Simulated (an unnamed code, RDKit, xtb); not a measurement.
# C2H11NSSi2: ranking a sample of isomers, part 2 of 2

A sample of isomers of C2H11NSSi2 is drawn. Aim: find which of them has the lowest free energy at 298.15 K, then its properties. The sample is small against all isomers, and the most stable one of this formula need not be in it.

xtb, the unnamed code and PySCF; isolated molecules. The steps go on from the part before.

**9. Energies at the top level**

Single points at CCSD(T)/def2-SVP + MP2/def2-TZVPP - MP2/def2-SVP on the refined geometries decide the order.

c890d, CCSD(T)/def2-SVP:

Input file input.yaml:

```yaml
crystal:
  periodic: [false, false, false]
  atoms:
    - symbol: C
      position_ang: [2.145847, 1.422033, 0.054925]
    - symbol: C
      position_ang: [2.046051, 0.579094, 1.333100]
    - symbol: "N"
      position_ang: [-1.263731, 0.775743, 3.022621]
    - symbol: S
      position_ang: [-0.803962, -0.968906, 0.333811]
    - symbol: Si
      position_ang: [1.220194, -1.108362, 1.125656]
    - symbol: Si
      position_ang: [-1.924392, -0.558362, 2.136992]
    - symbol: H
      position_ang: [1.149830, 1.611858, -0.376670]
    - symbol: H
      position_ang: [2.616845, 2.399537, 0.250389]
    - symbol: H
      position_ang: [2.746696, 0.917538, -0.719899]
    - symbol: H
      position_ang: [1.475391, 1.112725, 2.112315]
    - symbol: H
      position_ang: [3.050643, 0.392326, 1.757053]
    - symbol: H
      position_ang: [1.196083, -1.830646, 2.432517]
    - symbol: H
      position_ang: [1.960936, -1.932854, 0.126533]
    - symbol: H
      position_ang: [-3.310950, -0.361231, 1.621710]
    - symbol: H
      position_ang: [-1.898758, -1.702360, 3.090819]
    - symbol: H
      position_ang: [-1.231711, 0.752622, 4.036980]
    - symbol: H
      position_ang: [-1.281595, 1.725745, 2.665396]
basis:
  gaussian:
    orbitals: def2-SVP
correlation:
  method: ccsd_t
  frozen_orbitals: {C: 1, S: 5, "N": 1, Si: 5, H: 0}
```

Run with:

```
$ dft run input.yaml --threads 4 --pin off --max-ram 7830MiB --events-out events.jsonl --progress --plain --runs-dir runs
```

What it wrote, shortened:

```text
Warning: RAYON_NUM_THREADS=4 ignored (pool sized by the plan → 4); use --threads N
Functional definition: HF
  name "HF"
[...]
1501 factors; integrals over basis functions are off by at most 1.3e-3 eV
[...]
mean field -30250.14575481 eV, -1111.6723522041 hartree, gradient 2.3e-6 eV, S^2 0.000000; 0 other end points of the search recorded, 0 dependent functions left out
18 core orbitals not correlated: weight in the atoms' cores, before any rotation towards them, 1.000 or more for the frozen orbitals, at most 0.000 for the correlated occupied ones
reference -30250.14575481 eV, -1111.6723522041 hartree; 19, 19 occupied and 114, 114 virtual orbitals, 1501 factors
second order -21.51016336 eV of doubles, -0.00000000 eV of singles
cycle   1  -23.07976330 eV  change    -1.6e0 eV  update   1.0e-1
[...]
cycle   8  -23.82786369 eV  change   -7.4e-6 eV  update   4.0e-5
perturbative correction -0.68477396 eV, -0.0251649788 hartree
Total energy: -30274.65839246 eV, -1112.5731750222 hartree
```

It took 28 s on 4 threads of Arm Neoverse V1, shared host; peak memory 1.2 GiB.

**10. c890d at MP2/def2-TZVPP**

input.yaml, as its differences from that of step 9:

```diff
@@ -7,3 +7,3 @@
       position_ang: [2.046051, 0.579094, 1.333100]
-    - symbol: "N"
+    - symbol: N
       position_ang: [-1.263731, 0.775743, 3.022621]
@@ -39,5 +39,5 @@
   gaussian:
-    orbitals: def2-SVP
+    orbitals: def2-TZVPP
 correlation:
-  method: ccsd_t
+  method: mp2
   frozen_orbitals: {C: 1, S: 5, "N": 1, Si: 5, H: 0}
```

Run with:

```
$ dft run input.yaml --threads 4 --pin off --max-ram 7830MiB --events-out events.jsonl --progress --plain --runs-dir runs
```

What it wrote:

```text
Warning: RAYON_NUM_THREADS=4 ignored (pool sized by the plan → 4); use --threads N
Functional definition: HF
  name "HF"
  exchange = exact_x
  correlation = 0
2128 factors; integrals over basis functions are off by at most 1.3e-3 eV
mean field evaluation 1: about -30258.2541 eV, gradient 4.5e1 eV
mean field evaluation 2: about -30258.6103 eV, gradient 4.5e1 eV
mean field evaluation 4: about -30263.6897 eV, gradient 4.6e0 eV
mean field evaluation 8: about -30263.7768 eV, gradient 2.9e-1 eV
mean field -30263.77728614 eV, -1112.1733017405 hartree, gradient 3.8e-6 eV, S^2 0.000000; 0 other end points of the search recorded, 0 dependent functions left out
18 core orbitals not correlated: weight in the atoms' cores, before any rotation towards them, 1.000 or more for the frozen orbitals, at most 0.000 for the correlated occupied ones
reference -30263.77728614 eV, -1112.1733017405 hartree; 19, 19 occupied and 336, 336 virtual orbitals, 2128 factors
second order -27.15349552 eV of doubles, -0.00000000 eV of singles
Total energy: -30290.93078165 eV, -1113.1711742955 hartree
```

Run time: 15 s. Hardware: 4 threads of Arm Neoverse V1, shared host; peak memory 1.3 GiB.

**11. c286b at CCSD(T)/def2-SVP**

Input file input.yaml:

```yaml
crystal:
  periodic: [false, false, false]
  atoms:
    - {symbol: C, position_ang: [-1.511616, 1.235032, 3.334920]}
    - {symbol: C, position_ang: [2.195282, 0.336073, -1.796722]}
    - {symbol: "N", position_ang: [-0.585747, 0.880649, 0.462910]}
    - {symbol: S, position_ang: [0.531486, -0.127477, -2.431110]}
    - {symbol: Si, position_ang: [-0.072630, 1.085791, 2.128782]}
    - {symbol: Si, position_ang: [-0.524010, -0.505595, -0.590160]}
    - {symbol: H, position_ang: [-2.152459, 2.097494, 3.087429]}
    - {symbol: H, position_ang: [-2.139614, 0.329632, 3.318364]}
    - {symbol: H, position_ang: [-1.140468, 1.377554, 4.363884]}
    - {symbol: H, position_ang: [0.761027, -0.102216, 2.471007]}
    - {symbol: H, position_ang: [0.765460, 2.320630, 2.239450]}
    - {symbol: H, position_ang: [-0.998270, 1.710300, 0.035260]}
    - {symbol: H, position_ang: [-1.868012, -0.927421, -1.080497]}
    - {symbol: H, position_ang: [0.107343, -1.594733, 0.206798]}
    - {symbol: H, position_ang: [2.708014, -0.529687, -1.352895]}
    - {symbol: H, position_ang: [2.776716, 0.691104, -2.658589]}
    - {symbol: H, position_ang: [2.123416, 1.145281, -1.056455]}
basis:
  gaussian:
    orbitals: def2-SVP
correlation:
  method: ccsd_t
  frozen_orbitals: {C: 1, S: 5, "N": 1, Si: 5, H: 0}
```

Run with:

```
$ dft run input.yaml --threads 4 --pin off --max-ram 7830MiB --events-out events.jsonl --progress --plain --runs-dir runs
```

What it wrote, shortened:

```text
Warning: RAYON_NUM_THREADS=4 ignored (pool sized by the plan → 4); use --threads N
Functional definition: HF
  name "HF"
[...]
1497 factors; integrals over basis functions are off by at most 1.1e-3 eV
[...]
mean field -30250.01322487 eV, -1111.6674818185 hartree, gradient 1.0e-6 eV, S^2 0.000000; 0 other end points of the search recorded, 0 dependent functions left out
18 core orbitals not correlated: weight in the atoms' cores, before any rotation towards them, 1.000 or more for the frozen orbitals, at most 0.000 for the correlated occupied ones
reference -30250.01322487 eV, -1111.6674818185 hartree; 19, 19 occupied and 114, 114 virtual orbitals, 1497 factors
second order -21.43058636 eV of doubles, -0.00000000 eV of singles
cycle   1  -22.99327460 eV  change    -1.6e0 eV  update   1.1e-1
[...]
cycle   8  -23.77173195 eV  change   -7.8e-6 eV  update   4.6e-5
perturbative correction -0.68097365 eV, -0.0250253201 hartree
Total energy: -30274.46593047 eV, -1112.5661021747 hartree
```

It took 28 s on 4 threads of Arm Neoverse V1, shared host; peak memory 1.2 GiB.

**12. Free energies and the winner**

Energies in kcal/mol from c890d; G adds the thermal terms to the CCSD(T)/def2-SVP + MP2/def2-TZVPP - MP2/def2-SVP energy. The columns left of the relaxed level are at the tight-binding geometries.

| label | SMILES | spin | GFN2-xTB | HF/STO-3G | r2SCAN-D4/def2-SVP | B3LYP/def2-SVP | HF/def2-SVP | MP2/def2-SVP | CCSD(T)/def2-SVP + MP2/def2-TZVPP - MP2/def2-SVP | G | share at equilibrium | T1 |
| --- | --- | --- | --- | --- | --- | --- | --- | --- | --- | --- | --- | --- |
| c890d | CC[SiH2]S[SiH2]N | singlet | 0.0 | 0.0 | 0.0 | 0.0 | 0.0 | 0.0 | 0.0 | 0.0 | 54.9 % | 0.010 |
| c286b | C[SiH2]N[SiH2]SC | singlet | 2.3 | -3.4 | 5.6 | 2.9 | 3.1 | 4.9 | 2.4 | 0.1 | 45.1 % | 0.010 |
| c707c | CN[SiH2]S[SiH2]C | singlet | -1.3 | 2.2 | 8.5 | 4.4 | 4.8 | 6.7 | 6.5 | 5.3 | < 0.1 % | 0.010 |

Lowest found: c890d, `CC[SiH2]S[SiH2]N`, a singlet. Bond lengths: C1–C2 1.534 Å, C2–Si5 1.890 Å, S4–Si5 2.178 Å, N3–Si6 1.732 Å, S4–Si6 2.162 Å, C1–H7 1.102 Å, C1–H8 1.103 Å, C1–H9 1.103 Å, C2–H10 1.103 Å, C2–H11 1.106 Å, Si5–H12 1.493 Å, Si5–H13 1.492 Å, Si6–H14 1.492 Å, Si6–H15 1.490 Å, N3–H16 1.015 Å, N3–H17 1.015 Å. Some angles: C1–C2–Si5 115.3°, C2–Si5–S4 112.9°, Si5–S4–Si6 101.0°, N3–Si6–S4 112.0°, C1–C2–H10 110.9°, C1–C2–H11 110.7°, Si5–C2–H10 106.5°, Si5–C2–H11 106.7°, C2–C1–H7 111.2°, C2–C1–H8 111.5°.

```xyz
17

C     2.1458    1.4220    0.0549
C     2.0461    0.5791    1.3331
N    -1.2637    0.7757    3.0226
S    -0.8040   -0.9689    0.3338
Si    1.2202   -1.1084    1.1257
Si   -1.9244   -0.5584    2.1370
H     1.1498    1.6119   -0.3767
H     2.6168    2.3995    0.2504
H     2.7467    0.9175   -0.7199
H     1.4754    1.1127    2.1123
H     3.0506    0.3923    1.7571
H     1.1961   -1.8306    2.4325
H     1.9609   -1.9329    0.1265
H    -3.3110   -0.3612    1.6217
H    -1.8988   -1.7024    3.0908
H    -1.2317    0.7526    4.0370
H    -1.2816    1.7257    2.6654
```

**13. Results**

What follows sums up all 2 parts.

| quantity | value |
| --- | --- |
| lowest structure found | CC[SiH2]S[SiH2]N, singlet |
| next finalist | C[SiH2]N[SiH2]SC, singlet, 0.1 kcal/mol higher in G |
| share at equilibrium, among the finalists | 54.9 % |
| funnel | 43 starts, 42 minima at GFN2-xTB, 18 screening runs, 3 relaxed, 3 ranked |

The search ends on `CC[SiH2]S[SiH2]N`. Its margin of 0.1 kcal/mol is inside the likely error of CCSD(T)/def2-SVP + MP2/def2-TZVPP - MP2/def2-SVP with harmonic terms (about 1.5 kcal/mol), so the order of the first two is not settled. r2SCAN-D4/def2-SVP, B3LYP/def2-SVP, HF/def2-SVP and MP2/def2-SVP already put its bonding pattern lowest among the structures in one piece; GFN2-xTB favours the singlet CN(C)[SiH2]S[SiH3] (c331c, not a finalist); HF/STO-3G favours the singlet C[SiH2]N[SiH2]SC. 12 minima inside the window were never screened. Lowest found is not proven lowest: the search is finite, and each finalist counts with one conformer. Only 11 drawn patterns were tried, so whole families of isomers are missing, and the result ranks this sample alone.
